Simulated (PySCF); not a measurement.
**C7H8OSi (SMILES C1=C[C@H]2C=C[Si@H](C=C2)O1): a chain of runs**

Aim: a geometry optimisation (BHLYP/3-21G), then a single-point energy (TPSSh-D3(0)/DZVP), then the vertical excitations (TDA-PBE0/6-31+G*) of C7H8OSi. Input form: a Python script.

The results are computed with PySCF 2.14.0.

1 further run of the same task is left out (for a faulty analytic Hessian).

## (1) The system as given

C7H8OSi: 17 atoms, total charge 0, spin state singlet. As SMILES, `C1=C[C@H]2C=C[Si@H](C=C2)O1`. All atoms were displaced at random from a relaxed shape. The run starts from this shape.

Some bond lengths: C1–C2 1.429 Å, C2–C3 1.585 Å, C3–C4 1.504 Å, C4–C5 1.357 Å, C5–Si6 1.879 Å, Si6–C7 1.939 Å, C3–C8 1.504 Å, C7–C8 1.160 Å, C1–O9 1.447 Å, Si6–O9 1.474 Å, C1–H10 1.088 Å, C2–H11 1.015 Å, C3–H12 1.117 Å, C4–H13 0.986 Å, C5–H14 0.981 Å, Si6–H15 1.616 Å. Some angles: C1–C2–C3 124.7°, C2–C1–O9 119.2°, C2–C3–C4 116.2°, C2–C3–C8 104.5°, C4–C3–C8 115.9°, C3–C4–C5 118.3°, C4–C5–Si6 109.5°, C5–Si6–C7 103.7°, C5–Si6–O9 109.2°, C7–Si6–O9 105.5°.

## (2) A geometry optimisation at BHLYP/3-21G (density fitting with cc-pvdz-jkfit) (run 1)

File calc.py:

```python
from pyscf import gto, dft
from pyscf.geomopt.geometric_solver import kernel as optimise

mol = gto.M(
    atom='''
C   -0.703059  -1.874671  -0.141252
C   -1.487038  -0.681887  -0.065648
C   -0.891381   0.785248   0.007595
C   -0.141724   1.136986   1.263577
C    0.981610   0.434773   1.559471
Si   1.529981  -0.538746   0.048478
C    0.951377   0.559656  -1.441536
C   -0.130133   0.947073  -1.279910
O    0.737959  -1.778964  -0.043887
H   -1.172715  -2.834381   0.061366
H   -2.491525  -0.827750  -0.081054
H   -1.819723   1.403206  -0.052895
H   -0.729529   1.541092   1.944619
H    1.645554   0.755333   2.206070
H    3.002253  -1.202106   0.101770
H    1.649866   0.662628  -2.356043
H   -0.771849   1.572959  -1.902184
''',
    max_memory=9920,
    charge=0,
    spin=0,
    basis='3-21g',
    verbose=3,
)

mf = dft.RKS(mol)
mf.xc = 'bhandhlyp'
mf = mf.density_fit(auxbasis='cc-pvdz-jkfit')
converged, mol_eq = optimise(mf, maxsteps=100, convergence_set='GAU_TIGHT')
print('converged:', converged)
print(mol_eq.tostring())

mf.reset(mol_eq)
mol = mol_eq
mf.kernel()
etot = mf.e_tot
print('E = %.10f Eh' % etot)
```

Started as:

```sh
$ OMP_NUM_THREADS=8 python calc.py
```

The log of the run:

```text
convergence_set           GAU_TIGHT
[... 195 lines left out ...]
converged SCF energy = -632.605120741151
[... 167 lines left out ...]
converged SCF energy = -632.607674534882
[... 168 lines left out ...]
converged SCF energy = -632.607675381753
[... 168 lines left out ...]
converged SCF energy = -632.607679225848
[... 169 lines left out ...]
converged SCF energy = -632.60768055596
[... 120 lines left out ...]
Converged! =D
[... 1 line left out ...]
converged: True
C          -0.89036602       -1.80847817       -0.01479918
C          -1.56328067       -0.66335621       -0.02170365
C          -0.93645280        0.73737273       -0.01943713
[... 13 lines of this table left out ...]
H          -0.59464241        1.49812284       -2.08027640
converged SCF energy = -632.607679865256
E = -632.6076798653 Eh
```

Wall time 2.8 min (8 threads of Intel Xeon 6975P-C (Granite Rapids), shared host); peak memory 1 GiB.

The path in brief:

| step | energy from the first frame kept (eV) | largest force (eV/Å) |
| --- | --- | --- |
| 0 | 0.0000 | 18.7242 |
| 2 | -4.3584 | 2.2832 |
| 4 | -4.6353 | 0.9624 |
| 6 | -4.6790 | 0.4062 |
| 8 | -4.6860 | 0.0650 |
| 10 | -4.6868 | 0.0223 |
| 12 | -4.6868 | 0.0082 |
| 14 | -4.6868 | 0.0185 |
| 16 | -4.6868 | 0.0049 |
| 18 | -4.6868 | 0.0011 |
| 20 | -4.6868 | 0.0011 |
| 22 | -4.6869 | 0.0034 |
| 24 | -4.6869 | 0.0060 |
| 26 | -4.6869 | 0.0109 |
| 28 | -4.6870 | 0.0079 |
| 30 | -4.6870 | 0.0044 |
| 32 | -4.6867 | 0.0078 |
| 34 | -4.6869 | 0.0019 |
| 36 | -4.6870 | 0.0005 |
| 38 | -4.6870 | 0.0005 |
| 40 | -4.6870 | 0.0004 |

After the run. Some bond lengths: C1–C2 1.328 Å, C2–C3 1.535 Å, C3–C4 1.531 Å, C4–C5 1.330 Å, C5–Si6 1.872 Å, Si6–C7 1.872 Å, C3–C8 1.531 Å, C7–C8 1.330 Å, C1–O9 1.373 Å, Si6–O9 1.717 Å, C1–H10 1.075 Å, C2–H11 1.075 Å, C3–H12 1.084 Å, C4–H13 1.079 Å, C5–H14 1.076 Å, Si6–H15 1.474 Å. Some angles: C1–C2–C3 125.5°, C2–C1–O9 127.3°, C2–C3–C4 109.4°, C2–C3–C8 109.4°, C4–C3–C8 114.1°, C3–C4–C5 122.4°, C4–C5–Si6 112.3°, C5–Si6–C7 102.3°, C5–Si6–O9 104.3°, C7–Si6–O9 104.3°.

## (3) A single-point energy at TPSSh-D3(0)/DZVP (density fitting) (run 3)

File run.py:

```python
from pyscf import gto, dft

mol = gto.Mole()
mol.atom = '''
C     -0.890366    -1.808478    -0.014799
C     -1.563281    -0.663356    -0.021704
C     -0.936453     0.737373    -0.019437
C     -0.135842     0.932711     1.270304
C      1.061869     0.385076     1.454218
Si     1.590883    -0.670593     0.001613
C      1.083433     0.380153    -1.462220
C     -0.116855     0.928367    -1.297852
O      0.472874    -1.973512    -0.004456
H     -1.406993    -2.751716    -0.017019
H     -2.636578    -0.719255    -0.029551
H     -1.747232     1.457165    -0.026639
H     -0.625106     1.505127     2.043641
H      1.588721     0.509145     2.384350
H      2.934997    -1.274860     0.012640
H      1.623942     0.501069    -2.384903
H     -0.594642     1.498123    -2.080276
'''
mol.charge = 0
mol.basis = 'dzvp'
mol.verbose = 4
mol.max_memory = 9920
mol.build()

calc0 = dft.RKS(mol)
calc0.xc = 'tpssh'
calc0 = calc0.density_fit()
calc0.disp = 'd3zero'
calc0.kernel()

etot = calc0.e_tot
print('E = %.10f Eh' % etot)
```

Started as:

```sh
$ OMP_NUM_THREADS=8 python run.py
```

The log of the run:

```text
PySCF version 2.14.0

[... 79 lines left out ...]
WARN: Even tempered Gaussians are generated as DF auxbasis for  Si H O C
[... 28 lines left out ...]
converged SCF energy = -636.269790910535
E = -636.2697909105 Eh
```

Run time: 12 s. Hardware: 8 threads of Intel Xeon 6975P-C (Granite Rapids), shared host; peak memory 0.76 GiB.

## (4) The vertical excitations at TDA-PBE0/6-31+G(d) (density fitting with cc-pvqz-jkfit, spherical functions, COSMO acetonitrile, spin of roots singlet) (run 4)

File calc.py:

```python
# C1=C[C@H]2C=C[Si@H](C=C2)O1
from pyscf import gto, dft, tdscf, solvent

mol = gto.M(
    atom=[
    ('C', (-0.890366, -1.808478, -0.014799)),
    ('C', (-1.563281, -0.663356, -0.021704)),
    ('C', (-0.936453, 0.737373, -0.019437)),
    ('C', (-0.135842, 0.932711, 1.270304)),
    ('C', (1.061869, 0.385076, 1.454218)),
    ('Si', (1.590883, -0.670593, 0.001613)),
    ('C', (1.083433, 0.380153, -1.462220)),
    ('C', (-0.116855, 0.928367, -1.297852)),
    ('O', (0.472874, -1.973512, -0.004456)),
    ('H', (-1.406993, -2.751716, -0.017019)),
    ('H', (-2.636578, -0.719255, -0.029551)),
    ('H', (-1.747232, 1.457165, -0.026639)),
    ('H', (-0.625106, 1.505127, 2.043641)),
    ('H', (1.588721, 0.509145, 2.384350)),
    ('H', (2.934997, -1.274860, 0.012640)),
    ('H', (1.623942, 0.501069, -2.384903)),
    ('H', (-0.594642, 1.498123, -2.080276)),
],
    charge=0,
    verbose=4,
    max_memory=9920,
    basis='6-31+g*',
    spin=0,
)

mf = dft.RKS(mol)
mf.xc = 'pbe0'
mf = mf.density_fit(auxbasis='cc-pvqz-jkfit')
mf = mf.PCM()
mf.with_solvent.method = 'COSMO'
mf.with_solvent.eps = 35.688
mf.kernel()

e_tot = mf.e_tot
print('Final energy', e_tot)

td = tdscf.TDA(mf)
td.nstates = 8
td.kernel()
td.analyze()
roots = td.e * 27.211386
osc = td.oscillator_strength()
print('state   eV      nm      f')
for i, (w, f) in enumerate(zip(roots, osc), 1):
    print('%3d %9.4f %8.1f %9.5f' % (i, w, 1239.842 / w, f))
```

Started as:

```sh
$ OMP_NUM_THREADS=8 python calc.py
```

The log of the run:

```text
PySCF version 2.14.0

[... 75 lines left out ...]
Solvent Energy = -0.0142506743395969
[... 15 lines left out ...]
Solvent Energy = -0.00856915306128158
[... 15 lines left out ...]
Solvent Energy = -0.0085013137410395
[... 13 lines left out ...]
converged SCF energy = -635.713242915644
[... 57 lines left out ...]
** Transition velocity dipole moments (imaginary part, AU) **
[... 7 lines left out ...]
** Transition magnetic dipole moments (imaginary part, AU) **
state          X           Y           Z
  1        -0.1519     -0.1765     -0.0008
  2        -0.3814     -1.1312     -0.0010
  3         0.0119     -0.0027     -1.6119
[... 4 lines of this table left out ...]
  8        -0.0100      0.1104     -0.0003
state   eV      nm      f
  1    4.1161    301.2   0.00028
  2    5.4127    229.1   0.00072
  3    5.6663    218.8   0.06102
[... 4 lines of this table left out ...]
  8    6.3608    194.9   0.01183
```

Wall time 2.3 min (8 threads of Intel Xeon 6975P-C (Granite Rapids), shared host); peak memory 1.4 GiB.

The roots found:

| excited state | energy (eV) | strength |
| --- | --- | --- |
| 1 | 4.116 | 0.0003 |
| 2 | 5.413 | 0.0007 |
| 3 | 5.666 | 0.0610 |
| 4 | 5.689 | 0.0416 |
| 5 | 5.714 | 0.0128 |
| 6 | 6.219 | 0.0500 |
| 7 | 6.243 | 0.0245 |
| 8 | 6.361 | 0.0118 |

## (5) What came out

| quantity | value |
| --- | --- |
| run 1, BHLYP/3-21G: total energy at the end | -632.60768 Eh |
| run 1, BHLYP/3-21G: dipole moment | 1.73 D |
| run 1, BHLYP/3-21G: HOMO energy | -7.03 eV |
| run 1, BHLYP/3-21G: LUMO energy | 0.57 eV |
| run 1, BHLYP/3-21G: HOMO–LUMO gap | 7.60 eV |
| run 3, TPSSh-D3(0)/DZVP: total energy | -636.26979 Eh |
| run 3, TPSSh-D3(0)/DZVP: dipole moment | 1.56 D |
| run 3, TPSSh-D3(0)/DZVP: HOMO energy | -5.71 eV |
| run 3, TPSSh-D3(0)/DZVP: LUMO energy | -1.37 eV |
| run 3, TPSSh-D3(0)/DZVP: HOMO–LUMO gap | 4.34 eV |
| run 3, TPSSh-D3(0)/DZVP: dispersion energy | -28.44 kJ/mol |
| run 4, TDA-PBE0/6-31+G*: ground-state or mean-field energy | -635.71324 Eh |
| run 4, TDA-PBE0/6-31+G*: dipole moment (PBE0 Kohn–Sham density) | 2.24 D |
| run 4, TDA-PBE0/6-31+G*: HOMO energy (PBE0 Kohn–Sham orbitals) | -6.43 eV |
| run 4, TDA-PBE0/6-31+G*: LUMO energy (PBE0 Kohn–Sham orbitals) | -1.04 eV |
| run 4, TDA-PBE0/6-31+G*: HOMO–LUMO gap (PBE0 Kohn–Sham orbitals) | 5.39 eV |
| run 4, TDA-PBE0/6-31+G*: solvent term in the energy | -22.3 kJ/mol |
| run 4, TDA-PBE0/6-31+G*: lowest singlet excitation energy | 4.12 eV |

**Reading.** The optimisation (run 1, BHLYP/3-21G) took 40 steps and changed the energy by -4.687 eV. Mulliken charges (run 3, TPSSh-D3(0)/DZVP) run from -0.52 on O9 to +0.73 on Si6. The brightest of the 8 transitions from the ground state lies at 5.67 eV (219 nm, f = 0.061); the lowest, at 4.12 eV, has f = 0.000.
